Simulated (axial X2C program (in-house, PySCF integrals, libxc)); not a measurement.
# All-electron X2C curves of AtS⁺

What are the state, bond length, wavenumber and bond energy of AtS⁺, and what does spin–orbit coupling change?

The runs use an in-house X2C program for linear molecules on PySCF integrals; all-electron X2C, At dyall-cv3z, S dyall-av3z.

All values are calculated.

### Step 1. Input

Contents of task.json:

```json
{
 "zs": [
  85,
  16
 ],
 "q": 1,
 "bas": [
  "dyall-cv3z",
  "dyall-av3z"
 ],
 "levels": [
  "PBE0",
  "HF",
  "M06"
 ],
 "cc": true,
 "r0": 2.5,
 "thr": -1.0,
 "nmax": 90,
 "npts": 10,
 "nst": 2,
 "ntry": 6
}
```

Keys: zs atomic numbers; q charge; bas basis sets; levels methods (HF also brings MP2); cc coupled cluster on or off; r0 starting distance in Å; thr threshold in hartree for freezing inner shells (an s shell follows its p shell); nmax most natural virtual spinors; npts points asked for on the curve; nst determinants followed; ntry starts of the search.

On the command line:

```console
> python so2c.py task.json out
```

Spin-free means the one-electron spin-free X2C Hamiltonian; two-component (2c) means X2C with spin–orbit coupling and atomic mean-field two-electron Coulomb and Gaunt terms. Basis: At dyall-cv3z contracted to [12s14p10d5f1g], S dyall-av3z contracted to [9s8p3d2f]; Gaussian nuclei, density fitting. Masses: At 209.987 u, S 31.972 u.

Notation: σ, π±, δ± give the projection m of an orbital's angular momentum (0, ±1, ±2), α and β its spin, Λ and M_S the sums; ω is the projection of a spinor's total angular momentum and Ω the sum. Logs are in hartree.

The results follow Hamiltonian by Hamiltonian and level by level.

### Step 2. Search for the lowest determinant

PBE0 moves the distance from 2.500 Å to 2.378 Å and compares determinants there.

Spin-free determinants:

```tsv
ΔE (eV)	state	open shells
0.00	M_S = 1, Λ = 0	beyond closed shells: π+α, π-α
0.71	M_S = 0, Λ = 0	beyond closed shells: π+β, π-α
0.71	M_S = 0, Λ = 2	beyond closed shells: π+α, π+β
2.09	M_S = 1, Λ = 2	beyond closed shells: 2 × π+α, 2 × π+β, 2 × π-α
3.69	M_S = 2, Λ = 1	beyond closed shells: σα, 2 × π+α, π+β, 2 × π-α
3.76	M_S = 1, Λ = 1	beyond closed shells: σα, π+α, π+β, π-α
```

Two-component determinants:

| ΔE (eV) | state | open shells |
| --- | --- | --- |
| 0.00 | Ω = 0 | closed shell |
| 0.01 | Ω = 1 | excess of +ω over −ω: ω = -1/2, ω = 3/2 |
| 0.49 | Ω = 2 | excess of +ω over −ω: ω = 1/2, ω = 3/2 |
| 1.34 | Ω = 3 | excess of +ω over −ω: 2 × ω = 3/2 |
| 1.71 | Ω = 0 | closed shell |
| 2.84 | Ω = 1 | excess of +ω over −ω: 2 × ω = 1/2 |
| 3.11 | Ω = 1 | excess of +ω over −ω: 2 × ω = 1/2 |

### Step 3. PBE0, spin-free

State followed: M_S = 1, Λ = 0 (beyond closed shells: π+α, π-α). The scan is laid around 2.323 Å, a first estimate of the minimum, and this SCF restarts from the orbitals of the search.

Output at 2.323 Å:

```text
spin-free X2C-1e  PBE0
basis functions 210  fitting functions 1136  grid points 5081
iter        total energy     max residual
   1     -23270.265245475     1.81e+01
   2     -23272.494081898     1.79e-02
   3     -23272.487100636     2.64e-02
   4     -23272.503759165     9.80e-03
   5     -23272.506733025     2.63e-03
   6     -23272.507109281     3.95e-04
   7     -23272.507115168     1.33e-04
   8     -23272.507115691     7.03e-05
   9     -23272.507115887     1.56e-05
  10     -23272.507115905     8.66e-06
  11     -23272.507115907     9.91e-07
  12     -23272.507115908     3.04e-07
converged
one-electron -32361.71836581  Coulomb 9225.75862175  exact exchange -109.89802412  xc functional -336.45606613  nuclear repulsion 309.80671840
```

Along the bond, energies from the lowest point:

```
R (Å)  E (eV)  μ (D)  HOMO (eV)  LUMO (eV)  iterations
2.021  1.2724   0.78     -13.61     -10.28          12
2.114  0.4971   0.97     -13.77     -10.45          12
2.184  0.1792   1.14     -13.88     -10.56          12
2.253  0.0275   1.33     -13.97     -10.67          12
2.323  0.0000   1.55     -14.05     -10.77          12
2.404  0.0824   1.82     -14.13     -10.87          12
2.486  0.2509   2.11     -14.17     -10.96          12
2.590  0.5466   2.50     -14.18     -11.06          13
2.718  0.9691   3.02     -14.05     -11.15          14
2.904  1.5933   3.86     -13.76     -11.20          15
```

Dipoles are positive if S is the positive end and refer to the centre of mass.

Outer orbitals at the reference distance:

```json
{"symmetry": "σα", "occupied": "yes", "ε (eV)": "-30.11", "atomic character": "55% At s, 28% S s, 8% S p"}
{"symmetry": "σβ", "occupied": "yes", "ε (eV)": "-29.34", "atomic character": "60% At s, 21% S s, 10% S p"}
{"symmetry": "σα", "occupied": "yes", "ε (eV)": "-26.27", "atomic character": "59% S s, 24% At s, 9% At p"}
{"symmetry": "σβ", "occupied": "yes", "ε (eV)": "-24.58", "atomic character": "63% S s, 19% At s, 12% At p"}
{"symmetry": "σα", "occupied": "yes", "ε (eV)": "-17.37", "atomic character": "51% S p, 38% At p, 5% S s"}
{"symmetry": "σβ", "occupied": "yes", "ε (eV)": "-16.87", "atomic character": "50% S p, 38% At p, 8% S s"}
{"symmetry": "π-α", "occupied": "yes", "ε (eV)": "-16.56", "atomic character": "63% S p, 33% At p, 2% S d"}
{"symmetry": "π+α", "occupied": "yes", "ε (eV)": "-16.56", "atomic character": "63% S p, 33% At p, 2% S d"}
{"symmetry": "π+β", "occupied": "yes", "ε (eV)": "-14.99", "atomic character": "57% At p, 36% S p, 5% S d"}
{"symmetry": "π-β", "occupied": "yes", "ε (eV)": "-14.99", "atomic character": "57% At p, 36% S p, 5% S d"}
{"symmetry": "π-α", "occupied": "yes", "ε (eV)": "-14.05", "atomic character": "57% At p, 34% S p, 4% S d"}
{"symmetry": "π+α", "occupied": "yes", "ε (eV)": "-14.05", "atomic character": "57% At p, 34% S p, 4% S d"}
{"symmetry": "π+β", "occupied": "no", "ε (eV)": "-10.77", "atomic character": "60% S p, 32% At p, 4% At d"}
{"symmetry": "π-β", "occupied": "no", "ε (eV)": "-10.77", "atomic character": "60% S p, 32% At p, 4% At d"}
{"symmetry": "σα", "occupied": "no", "ε (eV)": "-8.62", "atomic character": "39% At p, 31% S p, 12% At d"}
{"symmetry": "σβ", "occupied": "no", "ε (eV)": "-8.14", "atomic character": "37% At p, 32% S p, 13% At d"}
```

PBE0 fields in the half plane through the axis: z from -2.4 to 4.5 Å across, distance from the axis 0.15 to 2.25 Å upwards; At lies at z = 0 and S at z = 2.323 Å; the ELF is damped to zero where the density is low.

log10 density (e/bohr³). Ten even steps from '0' (-4.99 ) to '9' (1.99 ):
```
001122233322222222211000
011223333333333333222110
112233444443333333332210
122334455544444444433211
123344555555445555443321
123445566655555555544321
223455677765556666554322
223456789876556786554332
```

ELF. Ten even steps from '0' (0.00 ) to '9' (0.90 ):
```
000001333310000000000000
000024566541000122210000
000246788753112455531000
001357888764335788763100
001367766665457999985200
001466444335578899996300
001465477733685013997410
001454635363681982797410
```

Re = 2.306 Å, ωe = 446 cm⁻¹, ωexe = 1.26 cm⁻¹, Be = 0.1143 cm⁻¹, De = 3.63 eV, μ = 1.49 D.

### Step 4. HF, spin-free

The SCF at the reference distance of 2.323 Å:

```text
spin-free X2C-1e  HF
basis functions 210  fitting functions 1136  grid points 5081
iter        total energy     max residual
   1     -23265.745122134     7.46e-01
   2     -23265.784471935     6.45e-03
   3     -23265.786811596     5.29e-03
   4     -23265.787749428     3.09e-03
   5     -23265.788442602     2.29e-03
   6     -23265.789160029     1.39e-03
   7     -23265.789547109     8.60e-04
   8     -23265.789691949     3.48e-04
   9     -23265.789711137     1.29e-04
  10     -23265.789712466     9.21e-05
  11     -23265.789712822     6.15e-05
  12     -23265.789712981     2.83e-05
  13     -23265.789713078     1.17e-05
  14     -23265.789713099     2.33e-06
  15     -23265.789713100     6.10e-07
converged
one-electron -32362.20896703  Coulomb 9226.36328611  exact exchange -439.75075058  xc functional 0.00000000  nuclear repulsion 309.80671840
```

Re = 2.338 Å, ωe = 368 cm⁻¹, ωexe = 2.74 cm⁻¹, Be = 0.1112 cm⁻¹, De = 1.32 eV, μ = 2.87 D.

### Step 5. M06, spin-free

The SCF at the reference distance of 2.323 Å:

```text
spin-free X2C-1e  M06
basis functions 210  fitting functions 1136  grid points 5081
iter        total energy     max residual
   1     -23273.053210943     3.91e-01
   2     -23273.062122706     1.35e-02
   3     -23273.020824874     3.23e-02
   4     -23273.068554919     3.33e-03
   5     -23273.068595905     1.07e-03
   6     -23273.068627765     2.22e-04
   7     -23273.068629154     1.88e-04
   8     -23273.068630178     1.80e-05
   9     -23273.068630193     8.82e-06
  10     -23273.068630196     2.98e-06
  11     -23273.068630196     4.77e-07
converged
one-electron -32360.97728220  Coulomb 9225.06638867  exact exchange -118.70539229  xc functional -328.25906278  nuclear repulsion 309.80671840
```

Re = 2.314 Å, ωe = 442 cm⁻¹, ωexe = 1.27 cm⁻¹, Be = 0.1135 cm⁻¹, De = 3.63 eV, μ = 1.06 D.

### Step 6. Correlated methods, spin-free

Correlated methods: 12 electrons correlated (frozen shells, counted by type: At 5 s, 4 p, 3 d, 1 f; S 2 s, 1 p), 232 virtual spinors in MP2, 89 natural virtuals in coupled cluster.

Output of the correlated part at 2.323 Å:

```text
correlated 12  virtual 232  natural virtual 89  E(MP2) -0.260343049  MP2 remainder -0.009729407
iter   CCSD correlation   residual
   1     -0.267487481   1.49e-01
   2     -0.277461035   6.92e-02
   3     -0.281856399   4.34e-02
   4     -0.283220421   2.42e-02
   5     -0.283910220   1.05e-02
   6     -0.283901420   3.01e-03
   7     -0.283919788   7.72e-04
   8     -0.283916487   2.40e-04
   9     -0.283915134   8.17e-05
  10     -0.283915814   3.13e-05
  11     -0.283915543   1.12e-05
  12     -0.283915707   4.45e-06
  13     -0.283915632   1.79e-06
  14     -0.283915611   6.30e-07
  15     -0.283915601   2.50e-07
(T) -0.015476967  T1 0.0741  D1 0.1708  max T2 0.090
```

T1 in the output is the amplitude norm over the root of the electron number; divide by √2 for the Lee–Taylor value.

MP2: Re = 2.272 Å, ωe = 528 cm⁻¹, Be = 0.1177 cm⁻¹, De = 3.05 eV.

CCSD: Re = 2.320 Å, ωe = 440 cm⁻¹, ωexe = 1.41 cm⁻¹, Be = 0.1128 cm⁻¹, De = 2.91 eV. T1 = 0.052.

CCSD(T): Re = 2.327 Å, ωe = 438 cm⁻¹, ωexe = 1.2 cm⁻¹, Be = 0.1122 cm⁻¹, De = 3.14 eV. T1 = 0.053.

### Step 7. A higher determinant, spin-free

State: M_S = 0, Λ = 0 (beyond closed shells: π+β, π-α).

Output at the reference distance:

```text
spin-free X2C-1e  PBE0
basis functions 210  fitting functions 1136  grid points 5081
iter        total energy     max residual
   1     -23270.240773732     1.80e+01
   2     -23272.468063180     1.81e-02
   3     -23272.456594646     2.85e-02
   4     -23272.474313467     1.56e-02
   5     -23272.481085133     2.69e-03
   6     -23272.481400362     3.47e-04
   7     -23272.481404835     2.14e-04
   8     -23272.481406176     2.81e-05
   9     -23272.481406206     3.25e-06
  10     -23272.481406206     7.95e-07
converged
one-electron -32361.19622801  Coulomb 9225.22767221  exact exchange -109.88562731  xc functional -336.43394150  nuclear repulsion 309.80671840
```

| R (Å) | E above the lowest PBE0 point (eV) |
| --- | --- |
| 2.021 | 1.954 |
| 2.114 | 1.181 |
| 2.184 | 0.867 |
| 2.253 | 0.720 |
| 2.323 | 0.700 |
| 2.404 | 0.792 |
| 2.486 | 0.972 |
| 2.590 | 1.286 |
| 2.718 | 1.740 |

Re = 2.301 Å, ωe = 454 cm⁻¹, ωexe = 1.18 cm⁻¹, Be = 0.1147 cm⁻¹, μ = 1.14 D. ⟨S²⟩ = 1.00 against 0.00 for a pure state, so this determinant mixes spins. Te = 0.70 eV.

### Step 8. The spin-free curves together

Energy (eV) of the followed determinant, spin-free, from each level's lowest point:

```
R (Å)   PBE0     HF    MP2   CCSD  CCSD(T)    M06
2.021  1.272  1.337  1.224    n/a      n/a  1.336
2.114  0.497  0.552  0.430  0.575    0.611  0.536
2.184  0.179  0.225  0.121  0.227    0.249  0.203
2.253  0.028  0.057  0.000  0.049    0.060  0.039
2.323  0.000  0.000  0.028  0.000    0.000  0.000
2.404  0.082  0.025  0.192  0.061    0.052  0.071
2.486  0.251  0.111  0.434  0.211    0.197  0.230
2.590  0.547  0.266  0.776  0.482    0.471  0.514
2.718  0.969  0.484  1.186    n/a      n/a  0.926
2.904  1.593  0.785  1.738    n/a      n/a  1.540
```

### Step 9. PBE0, 2c

State followed: Ω = 0 (closed shell). The scan is laid around 2.323 Å, a first estimate of the minimum, and this SCF restarts from the orbitals of the search.

Output at 2.323 Å:

```text
two-component X2C + atomic mean field  PBE0
basis functions 210  fitting functions 1136  grid points 5081
iter        total energy     max residual
   1     -23281.214159364     1.85e+01
   2     -23283.476931765     1.82e-02
   3     -23283.462025781     2.91e-02
   4     -23283.482268059     1.71e-02
   5     -23283.490689299     2.73e-03
   6     -23283.490942061     3.20e-04
   7     -23283.490945261     2.12e-04
   8     -23283.490946566     2.70e-05
   9     -23283.490946598     3.39e-06
  10     -23283.490946599     1.85e-06
converged
one-electron -32347.44869523  Coulomb 9223.67791396  exact exchange -109.90139685  xc functional -336.59435948  nuclear repulsion 309.80671840  atomic mean-field constant -23.03112740
```

Along the bond, energies from the lowest point:

```csv
R (Å),E (eV),μ (D),HOMO (eV),LUMO (eV),iterations
2.021,1.3505,-0.25,-13.22,-10.36,11
2.114,0.5485,-0.21,-13.35,-10.52,10
2.184,0.2122,-0.16,-13.44,-10.63,10
2.253,0.0434,-0.08,-13.51,-10.74,10
2.323,0.0000,0.00,-13.58,-10.84,10
2.404,0.0654,0.12,-13.65,-10.94,11
2.486,0.2187,0.26,-13.70,-11.04,12
2.590,0.4980,0.44,-13.76,-11.14,12
2.718,0.9076,0.70,-13.82,-11.25,13
2.904,1.5393,1.09,-13.58,-11.37,14
```

Dipoles are positive if S is the positive end and refer to the centre of mass.

Outer spinors at the reference distance:

```tsv
ω	occupied	ε (eV)	atomic character	λ mixture
1/2	yes	-29.71	64% At s, 18% S s, 9% S p	100% σ
1/2	yes	-24.99	65% S s, 16% At s, 13% At p	100% σ
1/2	yes	-17.99	66% At p, 23% S p, 6% S s	52% σ, 48% π
1/2	yes	-15.84	46% S p, 46% At p, 3% S s	53% π, 47% σ
3/2	yes	-14.79	47% At p, 46% S p, 4% S d	100% π
1/2	yes	-13.58	76% S p, 18% At p, 4% At d	95% π, 5% σ
3/2	no	-10.84	49% S p, 42% At p, 4% At d	100% π
1/2	no	-8.11	37% At p, 32% S p, 14% At d	96% σ, 4% π
1/2	no	-4.34	54% S s, 16% S p, 14% At s	100% σ
1/2	no	-2.54	52% S p, 38% At p, 5% S d	83% π, 17% σ
```

PBE0 fields in the half plane through the axis: z from -2.4 to 4.5 Å across, distance from the axis 0.15 to 2.25 Å upwards; At lies at z = 0 and S at z = 2.323 Å; the ELF is damped to zero where the density is low.

log10 density (e/bohr³). Ten even steps from '0' (-4.90 ) to '9' (1.99 ):
```
001122222222222222211100
011223333333333333222110
012233444443333333332210
122334444444444444433211
123344555554445555443321
123445566655555555544321
223455677765555666554322
223455789876556786554322
```

ELF. Ten even steps from '0' (0.00 ) to '9' (0.89 ):
```
000001122110000000000000
000013455421001232210000
000135677642123565531000
001357887764346788753100
001467766555468999975200
002466544444578899986300
002565477743685013997310
002564635363681992797410
```

Re = 2.317 Å, ωe = 438 cm⁻¹, ωexe = 1.24 cm⁻¹, Be = 0.1132 cm⁻¹, De = 2.53 eV, μ = 0.00 D.

### Step 10. HF, 2c

Output at 2.323 Å:

```text
two-component X2C + atomic mean field  HF
basis functions 210  fitting functions 1136  grid points 5081
iter        total energy     max residual
   1     -23276.600777652     1.04e+00
   2     -23276.637252846     6.66e-03
   3     -23276.638112754     4.58e-03
   4     -23276.638348437     1.48e-03
   5     -23276.638464515     9.18e-04
   6     -23276.638520957     4.89e-04
   7     -23276.638563603     3.41e-04
   8     -23276.638594535     1.39e-04
   9     -23276.638601149     4.24e-05
  10     -23276.638601771     2.67e-05
  11     -23276.638601859     1.39e-05
  12     -23276.638601882     5.76e-06
  13     -23276.638601886     1.58e-06
  14     -23276.638601886     2.95e-07
converged
one-electron -32346.86368454  Coulomb 9223.16765906  exact exchange -439.71816740  xc functional 0.00000000  nuclear repulsion 309.80671840  atomic mean-field constant -23.03112740
```

No constants are quoted: the solution changes its character somewhere along the scan, so the fit is set aside.

### Step 11. M06, 2c

The SCF at the reference distance of 2.323 Å:

```text
two-component X2C + atomic mean field  M06
basis functions 210  fitting functions 1136  grid points 5081
iter        total energy     max residual
   1     -23283.942702719     4.03e-01
   2     -23283.951153954     1.46e-02
   3     -23283.897218660     3.77e-02
   4     -23283.957665943     3.37e-03
   5     -23283.957716872     8.45e-04
   6     -23283.957735401     1.35e-04
   7     -23283.957735698     8.77e-05
   8     -23283.957735883     7.97e-06
   9     -23283.957735887     1.04e-06
  10     -23283.957735887     4.68e-07
converged
one-electron -32346.81091362  Coulomb 9223.09159926  exact exchange -118.71082134  xc functional -328.30319118  nuclear repulsion 309.80671840  atomic mean-field constant -23.03112740
```

Re = 2.324 Å, ωe = 433 cm⁻¹, ωexe = 1.27 cm⁻¹, Be = 0.1125 cm⁻¹, De = 2.65 eV, μ = -0.30 D.

### Step 12. MP2 and beyond, 2c

Correlated methods: 12 electrons correlated (frozen shells, counted by type: At 5 s, 4 p, 3 d, 1 f; S 2 s, 1 p), 232 virtual spinors in MP2, 90 natural virtuals in coupled cluster.

Output of the correlated part at 2.323 Å:

```text
correlated 12  virtual 232  natural virtual 90  E(MP2) -0.296274688  MP2 remainder -0.010200774
iter   CCSD correlation   residual
   1     -0.294237088   1.64e-01
   2     -0.305096136   7.39e-02
   3     -0.308898541   3.53e-02
   4     -0.309050951   1.39e-02
   5     -0.309101730   7.30e-03
   6     -0.309106025   3.02e-03
   7     -0.309110308   1.02e-03
   8     -0.309119193   4.02e-04
   9     -0.309113052   1.82e-04
  10     -0.309114587   8.34e-05
  11     -0.309113006   3.68e-05
  12     -0.309113661   1.89e-05
  13     -0.309113620   7.44e-06
  14     -0.309113593   3.53e-06
  15     -0.309113636   1.47e-06
  16     -0.309113643   4.96e-07
(T) -0.018594348  T1 0.0298  D1 0.0644  max T2 0.165
```

MP2: No constants are quoted: the reference changes its character somewhere along the scan, so the fit is set aside.

CCSD: No constants are quoted: the reference changes its character somewhere along the scan, so the fit is set aside.

CCSD(T): No constants are quoted: the reference changes its character somewhere along the scan, so the fit is set aside.

### Step 13. A higher determinant, 2c

State: Ω = 1 (excess of +ω over −ω: ω = -1/2, ω = 3/2).

Output at the reference distance:

```text
two-component X2C + atomic mean field  PBE0
basis functions 210  fitting functions 1136  grid points 5081
iter        total energy     max residual
   1     -23281.204330801     1.85e+01
   2     -23283.475604104     1.65e-02
   3     -23283.472337176     2.27e-02
   4     -23283.487405257     6.22e-03
   5     -23283.488233085     3.22e-03
   6     -23283.488634314     3.43e-04
   7     -23283.488638613     1.15e-04
   8     -23283.488639111     5.25e-05
   9     -23283.488639267     9.72e-06
  10     -23283.488639287     6.44e-06
  11     -23283.488639288     1.04e-06
converged
one-electron -32348.23888779  Coulomb 9224.50193591  exact exchange -109.91558859  xc functional -336.61168983  nuclear repulsion 309.80671840  atomic mean-field constant -23.03112740
```

```csv
R (Å),E above the lowest PBE0 point (eV)
2.021,1.606
2.114,0.761
2.184,0.383
2.253,0.164
2.323,0.063
2.404,0.054
2.486,0.127
2.590,0.298
2.718,0.573
```

Re = 2.370 Å, ωe = 376 cm⁻¹, ωexe = 1.37 cm⁻¹, Be = 0.1082 cm⁻¹, μ = 1.21 D. Te = 0.05 eV.

### Step 14. The 2c curves together

Energy (eV) of the followed determinant, 2c, from each level's lowest point:

| R (Å) | PBE0 | HF (jumps) | MP2 (its reference jumps) | CCSD (its reference jumps) | CCSD(T) (its reference jumps) | M06 |
| --- | --- | --- | --- | --- | --- | --- |
| 2.021 | 1.350 | 1.211 | 1.532 | n/a | n/a | 1.405 |
| 2.114 | 0.548 | 0.440 | 0.662 | 0.653 | 0.720 | 0.583 |
| 2.184 | 0.212 | 0.136 | 0.280 | 0.278 | 0.325 | 0.234 |
| 2.253 | 0.043 | 0.004 | 0.071 | 0.075 | 0.099 | 0.053 |
| 2.323 | 0.000 | 0.000 | 0.000 | 0.000 | 0.000 | 0.000 |
| 2.404 | 0.065 | 0.109 | 0.065 | 0.033 | 0.002 | 0.054 |
| 2.486 | 0.219 | 0.293 | 0.302 | 0.161 | 0.095 | 0.198 |
| 2.590 | 0.498 | 0.563 | 0.903 | 0.427 | 0.307 | 0.464 |
| 2.718 | 0.908 | 0.839 | 1.735 | n/a | n/a | 0.858 |
| 2.904 | 1.539 | 1.107 | 2.458 | n/a | n/a | 1.463 |

Time for the job: 3.7 min (1 thread, shared host).

### Step 15. Constants

Lowest determinant that the search found at its distance (another Ω component may lie lower), spin-free: M_S = 1, Λ = 0 (beyond closed shells: π+α, π-α).

Lowest determinant that the search found at its distance (another Ω component may lie lower), 2c: Ω = 0 (closed shell).

```csv
Hamiltonian,level,Re (Å),ωe (cm⁻¹),De (eV),μ (D)
spin-free,PBE0,2.306,446,3.63,1.49
spin-free,HF,2.338,368,1.32,2.87
spin-free,MP2,2.272,528,3.05,n/a
spin-free,CCSD,2.320,440,2.91,n/a
spin-free,CCSD(T),2.327,438,3.14,n/a
spin-free,M06,2.314,442,3.63,1.06
2c,PBE0,2.317,438,2.53,0.00
2c,M06,2.324,433,2.65,-0.30
```

Dipoles are positive if S is the positive end and refer to the centre of mass. No constants: 2c HF (the solution changes its character somewhere along the scan, so the fit is set aside); 2c MP2 (the reference changes its character somewhere along the scan, so the fit is set aside); 2c CCSD (the reference changes its character somewhere along the scan, so the fit is set aside); 2c CCSD(T) (the reference changes its character somewhere along the scan, so the fit is set aside).

Time per point (s) on 1 thread, shared host (2c runs); the times are rough: PBE0 0.64, M06 0.9.

**Reading.** De moves by -1.10 eV; both De rest on single-determinant atoms, which can miss part of an open shell's spin–orbit lowering.

De refers to At+ + S, the ground-state fragments, which need not be this curve's own limit. The state is a single determinant with fixed occupations, the lowest that a limited PBE0 search found. Closed shells are restricted here (equal orbitals for both partners), which fails at long range if the bond breaks into open shells. De is counted from the lowest determinant-based energies of the atoms at the same level, without counterpoise correction. Coupled cluster ran in a truncated set of natural virtual spinors; the MP2 energy of the rest was added. The meta-GGAs lack a current-density term, which matters for open shells with orbital currents, atoms included. With several unpaired electrons one determinant need not be a pure state. The spin-free determinant is spin-contaminated at some levels, which hurts MP2 most. With the outer-core shells frozen, correlated bond lengths of heavy atoms tend to come out a few hundredths of an ångström too long. 

Cost: 13 timed runs behind this (inputs of 2 atoms) took 4 to 53 s of wall time each (median 7.9 s), on one thread (processor not recorded).
